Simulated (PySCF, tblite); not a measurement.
# C5H10AlClS: geometry, infrared bands and NMR shifts

Aim: predict the infrared bands and NMR shifts of C5H10AlClS (`CS/C=C(\C)[CH2][AlH][Cl]`).

The runs use tblite 0.8.0 and PySCF 2.14.0, with density-fitted response routines of our own; the level of theory stands in each step. All values are computed, except where a source is named. Atoms count from 0, in the outputs and in this text.

## Step 1: The molecule as given

18 atoms, charge 0, multiplicity 1; geometry from: force field or distance geometry start.

Bonds of the start (Å): C0–S1 1.81, S1–C2 1.78, C2–C3 1.36, C3–C4 1.50, C3–C5 1.51, C5–Al6 2.00, Al6–Cl7 2.22, C0–H8 1.11, C0–H9 1.10, C0–H10 1.11, C2–H11 1.09, C4–H12 1.11, C4–H13 1.12, C4–H14 1.10, C5–H15 1.12, C5–H16 1.10, Al6–H17 1.59.

## Step 2: Geometry optimisation with GFN2-xTB

What the job is given:

```
{"job": {"kind": "relax", "xc": "GFN2-xTB", "basis": "xTB"}, "charge": 0, "multiplicity": 1}
C      2.663000     0.499200     0.374000
S      2.027000    -1.054600     1.062500
C      0.336500    -0.485400     1.128200
C     -0.562800    -0.722200     0.133500
C     -0.181700    -1.543800    -1.063500
C     -1.961800    -0.165500     0.245600
Al    -1.979600     1.744500    -0.361000
Cl    -0.623100     3.210600     0.603200
H      2.177500     0.702500    -0.602800
H      3.746400     0.420100     0.230600
H      2.443200     1.337500     1.071800
H      0.022200     0.094100     1.994900
H     -1.035400    -1.631100    -1.769400
H      0.663900    -1.054500    -1.609700
H      0.120800    -2.554900    -0.758200
H     -2.327800    -0.226000     1.306900
H     -2.662500    -0.729400    -0.389200
H     -2.874400     2.165200    -1.609300
```

Launch:

```console
$ OMP_NUM_THREADS=1 python probes_run.py task.json out
```

One launch serves the whole session: the jobs run in the order shown.

Log:

```text
step      E/eV     max force
  0    -671.75686    2.144
  1    -671.93596    1.769
  2    -672.08173    0.788
  3    -672.11148    0.527
  4    -672.13137    0.393
  5    -672.14100    0.302
  6    -672.14809    0.207
  7    -672.15109    0.188
  8    -672.15402    0.143
  9    -672.15628    0.107
 10    -672.15798    0.108
 11    -672.15906    0.099
 12    -672.16020    0.097
 13    -672.16143    0.111
 14    -672.16252    0.077
 15    -672.16337    0.094
 16    -672.16412    0.082
 17    -672.16479    0.073
 18    -672.16527    0.058
 19    -672.16559    0.049
 20    -672.16594    0.056
 21    -672.16648    0.087
 22    -672.16724    0.110
 23    -672.16805    0.086
 24    -672.16872    0.062
 25    -672.16935    0.062
 26    -672.17014    0.092
 27    -672.17114    0.118
 28    -672.17221    0.101
 29    -672.17326    0.072
 30    -672.17440    0.088
 31    -672.17577    0.091
 32    -672.17721    0.109
 33    -672.17846    0.101
 34    -672.17954    0.084
 35    -672.18076    0.087
 36    -672.18234    0.107
 37    -672.18395    0.106
 38    -672.18513    0.074
 39    -672.18600    0.104
 40    -672.18689    0.108
 41    -672.18797    0.080
 42    -672.18921    0.093
 43    -672.19054    0.103
 44    -672.19210    0.110
 45    -672.19403    0.140
 46    -672.19696    0.192
 47    -672.20069    0.202
 48    -672.20485    0.151
 49    -672.20732    0.158
 50    -672.21193    0.185
 51    -672.21565    0.198
 52    -672.22169    0.166
 53    -672.22554    0.215
 54    -672.23375    0.238
 55    -672.24012    0.346
 56    -672.24799    0.212
 57    -672.25314    0.215
 58    -672.26027    0.191
 59    -672.26811    0.197
 60    -672.27605    0.189
 61    -672.28135    0.133
 62    -672.28096    0.233
 63    -672.28637    0.110
 64    -672.28796    0.096
 65    -672.29086    0.086
 66    -672.29200    0.095
 67    -672.29430    0.107
 68    -672.29546    0.069
 69    -672.29612    0.061
 70    -672.29665    0.055
 71    -672.29754    0.059
 72    -672.29879    0.088
 73    -672.30038    0.094
 74    -672.30190    0.101
 75    -672.30313    0.096
 76    -672.30425    0.090
 77    -672.30559    0.124
 78    -672.30740    0.130
 79    -672.30934    0.109
 80    -672.31083    0.088
 81    -672.31178    0.073
 82    -672.31268    0.072
 83    -672.31355    0.069
 84    -672.31421    0.054
 85    -672.31461    0.059
 86    -672.31499    0.047
 87    -672.31555    0.052
 88    -672.31648    0.069
 89    -672.31781    0.079
 90    -672.31932    0.080
 91    -672.32064    0.070
 92    -672.32176    0.066
 93    -672.32278    0.072
 94    -672.32369    0.077
 95    -672.32402    0.165
 96    -672.32485    0.083
 97    -672.32538    0.046
 98    -672.32591    0.036
 99    -672.32624    0.043
100    -672.32659    0.047
101    -672.32708    0.046
102    -672.32777    0.070
103    -672.32863    0.071
104    -672.32948    0.063
105    -672.33017    0.079
106    -672.33079    0.071
107    -672.33145    0.073
108    -672.33218    0.074
109    -672.33286    0.057
110    -672.33342    0.070
111    -672.33394    0.065
112    -672.33457    0.073
113    -672.33528    0.067
114    -672.33602    0.062
115    -672.33667    0.071
116    -672.33715    0.054
117    -672.33763    0.060
118    -672.33823    0.055
119    -672.33925    0.062
120    -672.34016    0.069
121    -672.34130    0.073
122    -672.34236    0.082
123    -672.34307    0.092
124    -672.34357    0.106
125    -672.34425    0.072
126    -672.34552    0.068
127    -672.34672    0.099
128    -672.34856    0.150
129    -672.35022    0.131
130    -672.35209    0.108
131    -672.35386    0.088
132    -672.35526    0.077
133    -672.35598    0.082
134    -672.35617    0.048
135    -672.35662    0.036
136    -672.35677    0.036
137    -672.35696    0.033
138    -672.35722    0.032
139    -672.35754    0.036
140    -672.35792    0.034
141    -672.35825    0.038
142    -672.35859    0.047
143    -672.35899    0.067
144    -672.35930    0.059
145    -672.35978    0.054
146    -672.36021    0.057
147    -672.36056    0.037
148    -672.36082    0.041
149    -672.36115    0.037
150    -672.36141    0.034
151    -672.36159    0.024
152    -672.36169    0.026
153    -672.36177    0.023
154    -672.36185    0.025
155    -672.36196    0.032
156    -672.36213    0.035
157    -672.36244    0.035
158    -672.36269    0.037
159    -672.36305    0.035
160    -672.36342    0.047
161    -672.36380    0.050
162    -672.36419    0.045
163    -672.36454    0.037
164    -672.36491    0.063
165    -672.36527    0.042
166    -672.36569    0.087
167    -672.36613    0.073
168    -672.36661    0.045
169    -672.36683    0.048
170    -672.36713    0.034
171    -672.36731    0.026
172    -672.36745    0.021
173    -672.36754    0.019
174    -672.36760    0.018
175    -672.36764    0.012
176    -672.36766    0.009
```

The steps of the relaxation: (not every step is listed)

| step | energy from step 0 (eV) | largest force (eV/Å) |
| --- | --- | --- |
| 0 | 0.0000 | 2.1436 |
| 1 | -0.1791 | 1.7687 |
| 2 | -0.3249 | 0.7880 |
| 3 | -0.3546 | 0.5268 |
| 4 | -0.3745 | 0.3926 |
| 5 | -0.3841 | 0.3022 |
| 6 | -0.3912 | 0.2074 |
| 7 | -0.3942 | 0.1880 |
| 8 | -0.3972 | 0.1435 |
| 24 | -0.4119 | 0.0615 |
| 40 | -0.4300 | 0.1080 |
| 56 | -0.4911 | 0.2116 |
| 72 | -0.5419 | 0.0878 |
| 88 | -0.5596 | 0.0688 |
| 104 | -0.5726 | 0.0625 |
| 120 | -0.5833 | 0.0685 |
| 136 | -0.5999 | 0.0364 |
| 152 | -0.6048 | 0.0263 |
| 168 | -0.6098 | 0.0446 |
| 171 | -0.6105 | 0.0258 |
| 172 | -0.6106 | 0.0209 |
| 173 | -0.6107 | 0.0195 |
| 174 | -0.6107 | 0.0175 |
| 175 | -0.6108 | 0.0117 |
| 176 | -0.6108 | 0.0095 |

Close pairs (by a distance rule), those that changed most:

| bond | before (Å) | after (Å) | change (Å) |
| --- | --- | --- | --- |
| Al6–Cl7 | 2.218 | 2.023 | -0.195 |
| Al6–H17 | 1.592 | 1.536 | -0.056 |
| C4–H13 | 1.119 | 1.088 | -0.032 |
| C5–H15 | 1.124 | 1.095 | -0.030 |
| C2–C3 | 1.362 | 1.334 | -0.028 |
| C0–H10 | 1.113 | 1.087 | -0.026 |
| C0–H8 | 1.110 | 1.086 | -0.024 |
| S1–C2 | 1.785 | 1.762 | -0.023 |

The end geometry stands in the next job.

## Step 3: Infrared spectrum with GFN2-xTB

What the job is given:

```
{"job": {"kind": "ir", "xc": "GFN2-xTB", "basis": "xTB"}, "charge": 0, "multiplicity": 1}
C      3.163460     0.435905     1.183254
S      2.190735    -0.696589     0.147767
C      0.574803    -0.229209     0.673295
C     -0.549149    -0.520546     0.016365
C     -0.550992    -1.250242    -1.286663
C     -1.894212    -0.074432     0.497552
Al    -2.440516     1.223692    -0.943382
Cl    -1.219532     2.701895    -1.590052
H      2.856370     1.458730     0.986268
H      4.202990     0.299500     0.903617
H      3.025212     0.184981     2.231403
H      0.565458     0.295322     1.615905
H     -1.187401    -0.697963    -2.000641
H      0.453752    -1.333146    -1.694914
H     -0.969632    -2.249976    -1.177698
H     -1.825442     0.296938     1.524909
H     -2.585781    -0.925448     0.509665
H     -3.818881     1.086904    -1.608306
```

Log:

```text
mode    cm-1     km/mol
  1      20.9      2.13
  2      37.2      2.42
  3      46.5      1.39
  4      84.4      0.96
  5     116.3      0.49
  6     140.2      0.20
  7     152.6      1.99
  8     178.7      1.32
  9     222.9      4.29
 10     265.1      0.38
 11     336.2      3.49
 12     368.6     94.47
 13     428.9     10.07
 14     468.8     40.81
 15     501.4     28.17
 16     541.7     44.86
 17     630.1     36.34
 18     679.3    379.56
 19     731.5     10.70
 20     763.3     49.98
 21     785.5     17.55
 22     892.1     31.76
 23     941.8      0.90
 24     958.1     11.92
 25     991.0      7.87
 26    1019.3      8.61
 27    1072.2      2.29
 28    1110.3     18.70
 29    1172.5     60.95
 30    1283.7      2.92
 31    1316.7      1.47
 32    1392.6     11.88
 33    1429.9      3.48
 34    1441.3      3.63
 35    1449.7      8.49
 36    1453.1      5.33
 37    1465.8      0.32
 38    1657.4     19.69
 39    1825.4    449.88
 40    2811.3    201.64
 41    2895.6     32.15
 42    2931.8     11.85
 43    3003.0     17.91
 44    3022.8      8.75
 45    3033.2      7.07
 46    3033.6     11.52
 47    3061.7      2.85
 48    3075.9     16.12
```

The strongest bands and the atoms that carry them (share of the mass-weighted mode):

| cm⁻¹ | km/mol | atoms |
| --- | --- | --- |
| 369 | 94.5 | H17 61 %, Al6 17 % |
| 469 | 40.8 | C5 24 %, C3 20 %, H17 15 %, H16 11 % |
| 542 | 44.9 | H17 37 %, Cl7 23 %, Al6 17 % |
| 679 | 379.6 | Al6 36 %, H17 26 %, C5 16 %, H16 11 % |
| 763 | 50.0 | H11 73 %, C2 17 % |
| 1172 | 61.0 | H11 40 %, C3 30 % |
| 1825 | 449.9 | H17 96 % |
| 2811 | 201.6 | H12 93 % |

## Step 4: Nuclear shieldings: PBE0/pcSseg-1

Same as in step 3 but for these lines:

```diff
@@ -1,2 +1,2 @@
-{"job": {"kind": "ir", "xc": "GFN2-xTB", "basis": "xTB"}, "charge": 0, "multiplicity": 1}
+{"job": {"kind": "nmr", "xc": "PBE0", "basis": "pcSseg-1"}, "charge": 0, "multiplicity": 1}
 C      3.163460     0.435905     1.183254
```

With the program's defaults for keys left out, this is: GIAO PBE0/pcSseg-1 NMR shielding, non-relativistic, gas phase.

Log:

```text
coarse grid: 16504 points
cycle   1  E = -1296.5890895392  dE =  7.433e-01  |g| = 4.549e-01  |ddm| = 3.925e+00
cycle   2  E = -1296.5845389870  dE =  4.551e-03  |g| = 4.875e-01  |ddm| = 1.046e+00
cycle   3  E = -1296.6472943593  dE = -6.276e-02  |g| = 6.586e-02  |ddm| = 5.925e-01
cycle   4  E = -1296.6481626733  dE = -8.683e-04  |g| = 3.950e-02  |ddm| = 1.307e-01
cycle   5  E = -1296.6485494683  dE = -3.868e-04  |g| = 8.955e-03  |ddm| = 4.717e-02
cycle   6  E = -1296.6485669562  dE = -1.749e-05  |g| = 3.891e-03  |ddm| = 1.346e-02
cycle   7  E = -1296.6485706025  dE = -3.646e-06  |g| = 7.104e-04  |ddm| = 4.007e-03
final grid: 145144 points
cycle   8  E = -1296.6968240750  dE = -3.499e-05  |g| = 9.431e-03  |ddm| = 3.638e-02
cycle   9  E = -1296.6968096639  dE =  1.441e-05  |g| = 1.177e-02  |ddm| = 1.986e-02
cycle  10  E = -1296.6968453737  dE = -3.571e-05  |g| = 1.442e-03  |ddm| = 1.274e-02
cycle  11  E = -1296.6968458494  dE = -4.757e-07  |g| = 4.178e-04  |ddm| = 1.767e-03
cycle  12  E = -1296.6968458912  dE = -4.179e-08  |g| = 1.049e-04  |ddm| = 5.201e-04
cycle  13  E = -1296.6968458938  dE = -2.653e-09  |g| = 3.072e-05  |ddm| = 1.438e-04
cycle  14  E = -1296.6968458941  dE = -2.196e-10  |g| = 7.407e-06  |ddm| = 3.295e-05
converged SCF energy = -1296.6968458941

GIAO shielding tensors (ppm)
atom      isotropic    diamagn.    paramagn.     s11        s22        s33       span
  0 C      165.184     251.365     -86.181    145.903    162.151    187.497     41.594
  1 S      517.280    1058.503    -541.224    351.806    484.984    715.049    363.244
  2 C       57.715     259.946    -202.231    -27.838     90.246    110.736    138.574
  3 C       52.551     263.827    -211.276    -52.578     49.880    160.351    212.929
  4 C      157.857     248.824     -90.967    139.663    155.680    178.229     38.567
  5 C      151.164     250.349     -99.185    127.728    146.228    179.538     51.810
  6 Al     321.177     795.130    -473.954    242.539    354.968    366.023    123.483
  7 Cl     910.968    1149.744    -238.776    718.323    978.542   1036.038    317.715
  8 H       29.393      31.235      -1.842     23.839     28.356     35.984     12.145
  9 H       29.742      28.617       1.125     24.811     26.523     37.892     13.081
 10 H       29.263      29.951      -0.688     24.239     27.199     36.349     12.110
 11 H       26.395      36.648     -10.253     22.475     25.728     30.982      8.507
 12 H       30.873      31.475      -0.602     26.702     31.060     34.858      8.157
 13 H       28.944      31.412      -2.469     23.836     30.214     32.781      8.945
 14 H       29.562      29.402       0.160     26.338     26.526     35.821      9.483
 15 H       29.747      31.837      -2.089     26.126     28.918     34.197      8.071
 16 H       29.750      30.485      -0.735     26.308     27.758     35.183      8.875
 17 H       26.352      27.580      -1.227     22.675     23.792     32.590      9.915
```

Run time: 81 s. Hardware: 1 thread of Arm Neoverse N1, shared host; peak memory 0.94 GiB.

The references, computed at this level on geometries of the same kind, shield at (ppm): 1H TMS 31.72, 13C TMS 186.9, 33S CS2 504, 27Al AlH4- 490.0, 35Cl HCl 950. Their shielding less the atom's gives the shift. The references are single molecules in the gas phase. Shifts against hydride references such as AlH4− lie on their own scale. Atoms listed in one row are averaged.

| atoms | environment | σ (ppm) | δ (ppm) |
| --- | --- | --- | --- |
| C3 | fully substituted alkene carbon | 52.6 | 134.4 |
| C2 | alkene CH | 57.7 | 129.2 |
| C5 | allylic sp3 CH2 bonded to Al | 151.2 | 35.8 |
| C4 | allylic methyl carbon | 157.9 | 29.1 |
| C0 | methyl carbon bonded to S | 165.2 | 21.7 |
| H17 | hydrogen on an aluminium bonded to C, Cl | 26.35 | 5.36 |
| H11 | hydrogen on an alkene CH | 26.39 | 5.32 |
| H8, H9, H10 | hydrogen on a methyl carbon bonded to S | 29.47 | 2.25 |
| H15, H16 | hydrogen on an allylic sp3 CH2 bonded to Al | 29.75 | 1.97 |
| H12, H13, H14 | hydrogen on an allylic methyl carbon | 29.79 | 1.92 |
| S1 | sulfide sulfur | 517 | -14 |
| Al6 | aluminium bonded to C, Cl, H | 321.2 | 168.8 |
| Cl7 | chlorine bonded to Al | 911 | 39 |

The run also stored atomic charges by several schemes (e):

| atoms | Mulliken | IAO | Hirshfeld | ESP fit |
| --- | --- | --- | --- | --- |
| C0 | -0.38 | -0.50 | -0.12 | -0.52 |
| S1 | 0.01 | 0.13 | 0.01 | -0.08 |
| C2 | -0.18 | -0.30 | -0.09 | -0.36 |
| C3 | -0.40 | 0.00 | -0.02 | 0.19 |
| C4 | -0.15 | -0.41 | -0.11 | -0.30 |
| C5 | -0.45 | -0.61 | -0.21 | -0.49 |
| Al6 | 0.86 | 0.88 | 0.50 | 0.79 |
| Cl7 | -0.34 | -0.33 | -0.19 | -0.30 |

Mayer bond orders: C0–S1 1.00, S1–C2 1.04, C2–C3 1.82, C3–C4 1.06, C3–C5 1.04, C5–Al6 0.82, Al6–Cl7 1.04.

## Step 5: Results

```
                                                              quantity                               value
                             strongest single infrared mode (GFN2-xTB)               1825 cm⁻¹, 450 km/mol
                                          zero-point energy (GFN2-xTB)                       81.8 kcal/mol
                                13C shifts against TMS (PBE0/pcSseg-1)  134.4, 129.2, 35.8, 29.1, 21.7 ppm
1H shifts against TMS (PBE0/pcSseg-1, means over atoms taken as alike)    5.36, 5.32, 2.25, 1.97, 1.92 ppm
                                33S shifts against CS2 (PBE0/pcSseg-1)                             -14 ppm
                             27Al shifts against AlH4- (PBE0/pcSseg-1)                           168.8 ppm
                               35Cl shifts against HCl (PBE0/pcSseg-1)                              39 ppm
```

In words: Relaxing lowered the energy by 0.611 eV in 176 steps; the close pair that moved most is Al6–Cl7, from 2.218 to 2.023 Å. All 48 modes are real, so the xTB geometry is a minimum. The strongest single mode, at 1825 cm⁻¹, moves mainly H17. Unscaled tight-binding wavenumbers are off by several per cent, some by more. Its intensities can rank the bands wrongly. At PBE0/pcSseg-1: The widest tensor belongs to S1: span 363 ppm, with a paramagnetic part of -541 ppm.
